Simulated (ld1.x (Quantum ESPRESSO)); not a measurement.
# Pseudopotential generation for Ho: PAW, PBE

Do these settings give a usable potential? It is generated, then checked for transferability, scattering, ghosts and hardness.

Program: ld1.x (Quantum ESPRESSO) 7.5. Reference atom: PBE, scalar-relativistic, spherical and spin-unpolarised. All values are calculated.

15 further runs of the same task are left out: 9 that didn't finish, 6 set aside as unsound or not needed.

## Step 1: The atom and the settings

The settings as typed:

| Property | Result |
| --- | --- |
| element | holmium (Ho, Z = 67) |
| type | PAW |
| frozen core | [Kr] 4d10 |
| valence charge | 21 |
| reference configuration | 4f11 5s2 5p6 5d0 6s2 6p0 |
| partial waves | 5s (bound): rcut 1.65, rcutus 1.80 bohr; 6s (bound): rcut 1.65, rcutus 1.80 bohr; 5p (bound): rcut 2.65, rcutus 2.95 bohr; 6p (bound, empty): rcut 2.65, rcutus 2.95 bohr; 5d (bound, empty): rcut 3.15, rcutus 3.35 bohr; 5d channel at 5 Ry: rcut 3.15, rcutus 3.35 bohr; 4f (bound): rcut 1.15, rcutus 1.55 bohr; 4f channel at 1.8 Ry: rcut 1.15, rcutus 1.55 bohr |
| local potential | all-electron potential smoothed inside 2.00 bohr (lloc = -1) |
| core correction | Bessel-smoothed model core, default radius (core density twice the valence density) |
| augmentation charge | BESSEL, radius 1.00 bohr |

The outer shells as boxes (Hund's rule for the drawing; the calculation is spin-unpolarised):

```
[Kr] core
4d [↑↓][↑↓][↑↓][↑↓][↑↓]
4f [↑↓][↑↓][↑↓][↑↓][↑ ][↑ ][↑ ]
5s [↑↓]
5p [↑↓][↑↓][↑↓]
5d [  ][  ][  ][  ][  ]
6s [↑↓]
6p [  ][  ][  ]
```

The nodes and maxima of the atom's own shells, from an earlier all-electron run, set the scale for the radii.

All-electron outer shells of the reference configuration (PBE, scalar-relativistic, ld1.x):

```csv
shell,level (eV),outermost node (bohr),outermost maximum (bohr)
4p,-302.99,0.27,0.51
4d,-159.15,0.25,0.53
5s,-50.38,0.61,1.14
5p,-25.87,0.66,1.29
6s,-3.79,1.55,3.43
4f,-3.14,–,0.53
6p,-1.15,1.90,4.75
5d,-1.04,0.75,2.11
```

## Step 2: Generation

Contents of Ho.in:

```
 &input
   title='Ho', zed=67., rel=1, dft='PBE', iswitch=3,
   config='[Xe] 4f11 5d0 6s2 6p0',
   nld=4, rlderiv=3.65, eminld=-6.0, emaxld=5.0, deld=0.02
 /
 &inputp
   pseudotype=3, lpaw=.true., tm=.true., lloc=-1, rcloc=2.00,
   nlcc=.true., new_core_ps=.true.,
   which_augfun='BESSEL', rmatch_augfun=1.00,
   file_pseudopw='Ho.UPF', file_wfcaegen='ae.wfc', file_wfcncgen='nc.wfc', file_beta='beta', file_chi='chi', file_wfcusgen='us.wfc'
 /
8
5S  1  0   2.00   0.00  1.65  1.80  0.0
6S  2  0   2.00   0.00  1.65  1.80  0.0
5P  2  1   6.00   0.00  2.65  2.95  0.0
6P  3  1   0.00   0.00  2.65  2.95  0.0
5D  3  2   0.00   0.00  3.15  3.35  0.0
5D  3  2   0.00   5.00  3.15  3.35  0.0
4F  4  3  11.00   0.00  1.15  1.55  0.0
4F  4  3   0.00   1.80  1.15  1.55  0.0
 &test
   configts(1)='4f11 5s2 5p6 5d0 6s2 6p0'
 /
```

Launch:

```console
ld1.x < Ho.in > Ho.out
```

The output, Ho.out (without the banner and most projector matrices):

```text
     Program LD1 v.7.5
     --------------------------- All-electron run ----------------------------

     Ho
     scalar relativistic calculation

     atomic number is 67.00
     dft =PBE   lsd =0 sic =0 latt =0  beta=0.20 tr2=1.0E-14
     Exchange-correlation= PBE
                           (   1   4   3   4   0   0   0)
     mesh =1265 r(mesh) =  99.01857 a.u. xmin = -7.00 dx = 0.01250
     1 Ry =  13.60569312 eV, c = 137.03599908

     n l     nl                  e(Ry)          e(Ha)          e(eV)
     1 0     1S 1( 2.00)     -4079.2450     -2039.6225    -55500.9551
     2 0     2S 1( 2.00)      -682.3114      -341.1557     -9283.3201
     2 1     2P 1( 6.00)      -604.4129      -302.2064     -8223.4560
     3 0     3S 1( 2.00)      -152.3901       -76.1951     -2073.3734
     3 1     3P 1( 6.00)      -128.5900       -64.2950     -1749.5567
     4 0     4S 1( 2.00)       -30.0998       -15.0499      -409.5280
     4 1     4P 1( 6.00)       -22.2694       -11.1347      -302.9907
     3 2     3D 1(10.00)       -98.4148       -49.2074     -1339.0017
     5 0     5S 1( 2.00)        -3.7025        -1.8513       -50.3753
     5 1     5P 1( 6.00)        -1.9011        -0.9505       -25.8656
     4 2     4D 1(10.00)       -11.6975        -5.8488      -159.1532
     4 3     4F 1(11.00)        -0.2309        -0.1155        -3.1421
     5 2     5D 1( 0.00)        -0.0766        -0.0383        -1.0416
     6 0     6S 1( 2.00)        -0.2784        -0.1392        -3.7880
     6 1     6P 1( 0.00)        -0.0843        -0.0421        -1.1463

     final scf error:  9.4E-15 reached in  24 iterations

     Etot =  -25232.704068 Ry,  -12616.352034 Ha, -343308.428208 eV

     Ekin =   27292.082600 Ry,   13646.041300 Ha,  371327.700542 eV
     Encl =  -61840.447780 Ry,  -30920.223890 Ha, -841382.155078 eV
     Eh   =    9856.161961 Ry,    4928.080980 Ha,  134099.915006 eV
     Exc  =    -540.500848 Ry,    -270.250424 Ha,   -7353.888677 eV

     normalization and overlap integrals

     s(1S/1S) =  1.000000  <r> =   0.0207  <r2> =    0.0006  r(max) =   0.0132
     s(2S/2S) =  1.000000  <r> =   0.0881  <r2> =    0.0092  r(max) =   0.0749
     s(2P/2P) =  1.000000  <r> =   0.0781  <r2> =    0.0074  r(max) =   0.0605
     s(3S/3S) =  1.000000  <r> =   0.2298  <r2> =    0.0604  r(max) =   0.2113
     s(3P/3P) =  1.000000  <r> =   0.2289  <r2> =    0.0607  r(max) =   0.2086
     s(4S/4S) =  1.000000  <r> =   0.5188  <r2> =    0.3038  r(max) =   0.4821
     s(4P/4P) =  1.000000  <r> =   0.5501  <r2> =    0.3443  r(max) =   0.5068
     s(3D/3D) =  1.000000  <r> =   0.2079  <r2> =    0.0507  r(max) =   0.1687
     s(5S/5S) =  1.000000  <r> =   1.2768  <r2> =    1.8375  r(max) =   1.1420
     s(5P/5P) =  1.000000  <r> =   1.5214  <r2> =    2.6430  r(max) =   1.2941
     s(4D/4D) =  1.000000  <r> =   0.5964  <r2> =    0.4131  r(max) =   0.5261
     s(4F/4F) =  1.000001  <r> =   0.8561  <r2> =    1.0316  r(max) =   0.5261
     s(5D/5D) =  1.000000  <r> =   3.5967  <r2> =   16.9538  r(max) =   2.1071
     s(6S/6S) =  1.000000  <r> =   4.0657  <r2> =   18.8738  r(max) =   3.4308
     s(6P/6P) =  1.000000  <r> =   5.9222  <r2> =   40.6555  r(max) =   4.7484

     ------------------------ End of All-electron run ------------------------

     --------------------- Generating PAW atomic setup --------------------

      Generating local potential from pseudized AE potential:
      Matching radius rcloc =   2.0000

      Local pseudo, rcloc= 2.004 Estimated cut-off energy=     6.25 Ry

      Computing core charge for nlcc:

       r > 0.71 : true rho core
      Core charge pseudized with two Bessel functions
      Integrated core pseudo-charge :  27.28
      Wfc-us  5S rcutus= 1.814  Estimated cut-off energy=    16.17 Ry
      Wfc-us  6S rcutus= 1.814  Estimated cut-off energy=    30.90 Ry
      Wfc-us  5P rcutus= 2.916  Estimated cut-off energy=    10.32 Ry
      Wfc-us  6P rcutus= 2.916  Estimated cut-off energy=    19.39 Ry
      Wfc-us  5D rcutus= 3.388  Estimated cut-off energy=     9.87 Ry
      Wfc-us  5D rcutus= 3.388  Estimated cut-off energy=    16.69 Ry
      Wfc-us  4F rcutus= 1.561  Estimated cut-off energy=    65.57 Ry
      Wfc-us  4F rcutus= 1.561  Estimated cut-off energy=    55.58 Ry

     Required augmentation: BESSEL   radius:    1.000000
     Suggested rho cutoff for augmentation: 152.20 Ry

     Estimated PAW energy = -829.597169 Ryd

     The PAW screened D coefficients
     6.16435     1.89756     0.00000     0.00000     0.00000     0.00000
     0.00000     0.00000
     1.89756     0.57193     0.00000     0.00000     0.00000     0.00000
     0.00000     0.00000
     0.00000     0.00000    -0.94672     0.65074     0.00000     0.00000
     0.00000     0.00000
     0.00000     0.00000     0.65074     0.46924     0.00000     0.00000
     0.00000     0.00000
     0.00000     0.00000     0.00000     0.00000    -0.05184     0.08388
     0.00000     0.00000
     0.00000     0.00000     0.00000     0.00000     0.08388     0.68135
     0.00000     0.00000
     0.00000     0.00000     0.00000     0.00000     0.00000     0.00000
    -1.95444    -0.04854
     0.00000     0.00000     0.00000     0.00000     0.00000     0.00000
    -0.04854     0.42947

     The PAW descreened D coefficients (US)
    -4.07976    -1.25894     0.00000     0.00000     0.00000     0.00000
     0.00000     0.00000
    -1.25894    -0.42579     0.00000     0.00000     0.00000     0.00000
     0.00000     0.00000
     0.00000     0.00000    12.51035    -4.19855     0.00000     0.00000
     0.00000     0.00000
     0.00000     0.00000    -4.19855    -5.71695     0.00000     0.00000
     0.00000     0.00000
     0.00000     0.00000     0.00000     0.00000     4.56668     3.47532
     0.00000     0.00000
     0.00000     0.00000     0.00000     0.00000     3.47532     2.24112
     0.00000     0.00000
     0.00000     0.00000     0.00000     0.00000     0.00000     0.00000
    10.32548     6.67624
     0.00000     0.00000     0.00000     0.00000     0.00000     0.00000
     6.67624     3.94226

     ------------------- End of pseudopotential generation -------------------

     [... the all-electron block is printed once more ...]


     Computing logarithmic derivative in   3.62943
     Computing logarithmic derivative in   3.62943
     Computing the partial wave expansion
     R is outside the sphere for l=    0 j= 0.00
     R is outside the sphere for l=    0 j= 0.00
     R is outside the sphere for l=    1 j= 0.00
     R is outside the sphere for l=    1 j= 0.00
     R is outside the sphere for l=    2 j= 0.00
     R is outside the sphere for l=    2 j= 0.00
     R is outside the sphere for l=    3 j= 0.00
     R is outside the sphere for l=    3 j= 0.00

     ---------------------- Testing the pseudopotential ----------------------

     Ho
     scalar relativistic calculation

     atomic number is 67.00   valence charge is 21.00
     dft = SLA  PW   PBX  PBC   lsd =0 sic =0 latt =0  beta=0.20 tr2=1.0E-14
     mesh =1265 r(mesh) =  99.01857 xmin = -7.00 dx = 0.01250

     n l     nl             e AE (Ry)        e PS (Ry)    De AE-PS (Ry)
     4 3     4F   1(11.00)       -0.23094       -0.23097        0.00003
     1 0     5S   1( 2.00)       -3.70252       -3.70275        0.00023
     2 1     5P   1( 6.00)       -1.90109       -1.90119        0.00010
     3 2     5D   1( 0.00)       -0.07655       -0.07666        0.00011
     2 0     6S   1( 2.00)       -0.27842       -0.27848        0.00006
     3 1     6P   1( 0.00)       -0.08425       -0.08434        0.00008

     eps = 2.9E-15  iter = 20

     Etot =  -25232.704068 Ry,  -12616.352034 Ha, -343308.428208 eV
     Etotps =  -829.597177 Ry,    -414.798588 Ha,  -11287.244605 eV

     Ekin =     636.413891 Ry,     318.206946 Ha,    8658.852102 eV
     Encl =   -1251.877939 Ry,    -625.938969 Ha,  -17032.667062 eV
     Ehrt =     326.368441 Ry,     163.184221 Ha,    4440.468854 eV
     Ecxc =    -540.501570 Ry,    -270.250785 Ha,   -7353.898499 eV
     (Ecc =    -110.300746 Ry,     -55.150373 Ha,   -1500.718095 eV)

     ---------------------- End of pseudopotential test ----------------------
```

Run time: 2.2 s. Hardware: 1 thread of Neoverse-V1, shared host. This counts the later configuration tests of the new file too.

All-electron and pseudo partial waves u(r) = r·R(r), from the program's wave files:

```tsv
r (bohr)	5d AE	5d PS
0.168	0.1100	0.0007
0.335	-0.1371	0.0053
0.503	-0.1909	0.0174
0.670	-0.0726	0.0392
0.838	0.0861	0.0720
1.005	0.2262	0.1151
1.172	0.3345	0.1667
1.340	0.4122	0.2241
1.508	0.4643	0.2835
1.675	0.4966	0.3402
1.842	0.5146	0.3912
2.010	0.5224	0.4335
2.178	0.5230	0.4650
2.345	0.5189	0.4851
2.512	0.5114	0.4947
2.680	0.5019	0.4954
2.848	0.4910	0.4894
3.015	0.4795	0.4794
3.182	0.4675	0.4676
3.350	0.4552	0.4552
3.518	0.4425	0.4425
3.685	0.4298	0.4298
3.852	0.4168	0.4168
4.020	0.4035	0.4035
4.188	0.3902	0.3902
4.355	0.3768	0.3768
```

## Step 3: Configuration tests

Contents of Ho.test.in:

```
 &input
   title='Ho', zed=67., rel=1, dft='PBE', iswitch=2,
   config='[Xe] 4f11 5d0 6s2 6p0'
 /
 &test
   file_pseudo='Ho.UPF', nconf=8,
   configts(1)='4f11 5s2 5p6 5d0 6s2 6p0',
   configts(2)='4f11 5s2 5p6 5d0 6s1 6p0',
   configts(3)='4f11 5s2 5p6 5d0 6s0 6p0',
   configts(4)='4f10 5s2 5p6 5d0 6s0 6p0',
   configts(5)='4f10 5s2 5p6 5d0 6s2 6p0',
   configts(6)='4f10 5s2 5p6 5d1 6s2 6p0',
   configts(7)='4f11 5s2 5p6 5d1 6s0 6p0',
   configts(8)='4f11 5s2 5p6 5d0 6s1 6p1'
 /
```

Launch:

```console
ld1.x < Ho.test.in > Ho.test.out
```

Ho.test.out, the pseudopotential blocks:

```text
     ---------------------- Testing the pseudopotential ----------------------

     Ho
     scalar relativistic calculation

     atomic number is 67.00   valence charge is 21.00
     dft =SLA  PW   PBX  PBC   lsd =0 sic =0 latt =0  beta=0.20 tr2=1.0E-14
     mesh =1265 r(mesh) =  99.01857 xmin = -7.00 dx = 0.01250

     n l     nl             e AE (Ry)        e PS (Ry)    De AE-PS (Ry)
     4 3     4F   1(11.00)       -0.23094       -0.23097        0.00003
     1 0     5S   1( 2.00)       -3.70252       -3.70275        0.00023
     2 1     5P   1( 6.00)       -1.90109       -1.90119        0.00010
     3 2     5D   1( 0.00)       -0.07655       -0.07666        0.00011
     2 0     6S   1( 2.00)       -0.27842       -0.27848        0.00006
     3 1     6P   1( 0.00)       -0.08425       -0.08434        0.00008

     eps = 2.9E-15  iter = 20

     Etot =  -25232.704068 Ry,  -12616.352034 Ha, -343308.428208 eV
     Etotps =  -829.597177 Ry,    -414.798588 Ha,  -11287.244605 eV

     Ekin =     636.413891 Ry,     318.206946 Ha,    8658.852102 eV
     Encl =   -1251.877939 Ry,    -625.938969 Ha,  -17032.667062 eV
     Ehrt =     326.368441 Ry,     163.184221 Ha,    4440.468854 eV
     Ecxc =    -540.501570 Ry,    -270.250785 Ha,   -7353.898499 eV
     (Ecc =    -110.300746 Ry,     -55.150373 Ha,   -1500.718095 eV)

     ---------------------- End of pseudopotential test ----------------------

     ---------------------- Testing the pseudopotential ----------------------

     Ho
     [...]
     n l     nl             e AE (Ry)        e PS (Ry)    De AE-PS (Ry)
     4 3     4F   1(11.00)       -0.70925       -0.70572       -0.00353
     1 0     5S   1( 2.00)       -4.18590       -4.18423       -0.00167
     2 1     5P   1( 6.00)       -2.38334       -2.38145       -0.00188
     3 2     5D   1( 0.00)       -0.49731       -0.49638       -0.00093
     2 0     6S   1( 1.00)       -0.65789       -0.65778       -0.00010
     3 1     6P   1( 0.00)       -0.40079       -0.40174        0.00096

     eps = 2.7E-15  iter = 23

     Etot =  -25232.240386 Ry,  -12616.120193 Ha, -343302.119493 eV
     Etotps =  -829.133345 Ry,    -414.566673 Ha,  -11280.933855 eV
     dEtot_ae =       0.463682 Ry
     dEtot_ps =       0.463832 Ry,   Delta E=      -0.000150 Ry

     [...]
     ---------------------- End of pseudopotential test ----------------------

     ---------------------- Testing the pseudopotential ----------------------

     Ho
     [...]
     n l     nl             e AE (Ry)        e PS (Ry)    De AE-PS (Ry)
     4 3     4F   1(11.00)       -1.26996       -1.26155       -0.00841  !
     1 0     5S   1( 2.00)       -4.75287       -4.75093       -0.00194
     2 1     5P   1( 6.00)       -2.94598       -2.94307       -0.00290
     3 2     5D   1( 0.00)       -0.99377       -0.99250       -0.00127
     2 0     6S   1( 0.00)       -1.08035       -1.08120        0.00085
     3 1     6P   1( 0.00)       -0.75086       -0.75904        0.00818  !

     eps = 5.2E-15  iter = 28

     Etot =  -25231.372311 Ry,  -12615.686156 Ha, -343290.308738 eV
     Etotps =  -828.264871 Ry,    -414.132436 Ha,  -11269.117660 eV
     dEtot_ae =       1.331757 Ry
     dEtot_ps =       1.332306 Ry,   Delta E=      -0.000549 Ry

     [...]
     ---------------------- End of pseudopotential test ----------------------
```

5 tests gave no usable energy difference (4f10 5s2 5p6 5d0 6s0 6p0; 4f10 5s2 5p6 5d0 6s2 6p0; 4f10 5s2 5p6 5d1 6s2 6p0; 4f11 5s2 5p6 5d1 6s0 6p0; others); the test run stopped with "negative rho".

Excitation and ionisation energies from 4f11 5s2 5p6 5d0 6s2 6p0, with the error of the potential.

```tsv
valence configuration	charge	ΔE all-electron (eV)	error AE − PS (meV)
4f11 5s2 5p6 5d0 6s1 6p0	+1	6.309	-2.0
4f11 5s2 5p6 5d0 6s0 6p0	+2	18.119	-7.5
```

## Step 4: Does it scatter like the atom?

Taken from the files of the generation run. The phase is arctan(r·u′/u) with u = r·R, unwrapped, with energies in Ry. A pole is an energy at which the radial function vanishes at the test radius. The pseudo phase is shifted by a multiple of π to meet the all-electron one at the reference energy. Levels narrower than the energy grid can be missing from the poles. Left out: s, p, where the overlap operator is not positive , so their phases aren't trusted. The last column is the largest difference on the grid between −1 and +1 Ry.

| channel | radius (bohr) | reference (Ry) | poles AE | poles PS | window around the reference with phases within 0.05 rad (Ry) | largest difference near zero (rad) |
| --- | --- | --- | --- | --- | --- | --- |
| d | 3.63 | -0.08 | 0.30, 3.44 | 0.31, 3.50 | below 1.0 | 0.024 |
| f | 3.63 | -0.23 | -0.23, 2.34 | -0.23, 2.34 | below 3.9 | 0.000 |

Phases (rad) along the scan:

```tsv
E (Ry)	d AE	d PS	f AE	f PS
-6.00	1.458	1.458	1.462	1.462
-5.48	1.453	1.453	1.458	1.458
-4.96	1.446	1.447	1.453	1.453
-4.44	1.439	1.440	1.447	1.447
-3.92	1.431	1.431	1.440	1.440
-3.40	1.420	1.421	1.431	1.431
-2.88	1.407	1.407	1.421	1.421
-2.36	1.389	1.390	1.408	1.408
-1.84	1.363	1.365	1.391	1.391
-1.32	1.322	1.324	1.368	1.368
-0.80	1.234	1.237	1.332	1.332
-0.28	0.773	0.778	1.197	1.197
0.24	-1.525	-1.518	-1.961	-1.961
0.76	-1.801	-1.778	-2.346	-2.346
1.28	-2.210	-2.089	-3.990	-3.990
1.80	-3.961	-3.653	-4.551	-4.551
2.32	-4.495	-4.449	-4.708	-4.708
2.84	-4.632	-4.617	-4.815	-4.815
3.36	-4.703	-4.696	-4.977	-4.975
3.88	-4.757	-4.754	-5.852	-5.809
4.40	-4.815	-4.814	-7.506	-7.493
4.92	-4.906	-4.906	-7.720	-7.714
```

## Step 5: Cutoff and ghost test in a Bessel basis

This step uses the generator's waves and projectors in a separate script. Basis: spherical Bessel functions vanishing at 20 bohr, q² up to the cutoff; potential fixed at the reference.

No cutoffs are read. The overlap operator is not positive in s, p (lowest eigenvalue -0.727), so the test is not defined there. The ghost test is not conclusive.

## Step 6: Summary of results

```
                                                quantity                                                      value
                                                 cutoffs                                             not determined
                                            bound ghosts                                             not determined
                            largest test error (AE − PS)  -7.5 meV, for 4f11 5s2 5p6 5d0 6s0 6p0 (5 tests unsolved)
largest phase difference near zero energy, channels read                                                  0.024 rad
         lowest eigenvalue of the overlap (Bessel basis)                                                 -0.727 (p)
```

**Reading.** The overlap operator is not positive definite in s, p, so a plane-wave run would break down once the basis is large enough. By total energies transferability is good where solved: the largest error is 7.5 meV on 18.1 eV, for 4f11 5s2 5p6 5d0 6s0 6p0. The test run broke off, so later configurations gave nothing; the verdict rests on few tests. No cutoffs are read. Ghosts could not be judged. Near zero energy the phases of the channels with partial waves that could be evaluated agree within 0.024 rad. These are tests on the free atom; a crystal test is still owed.
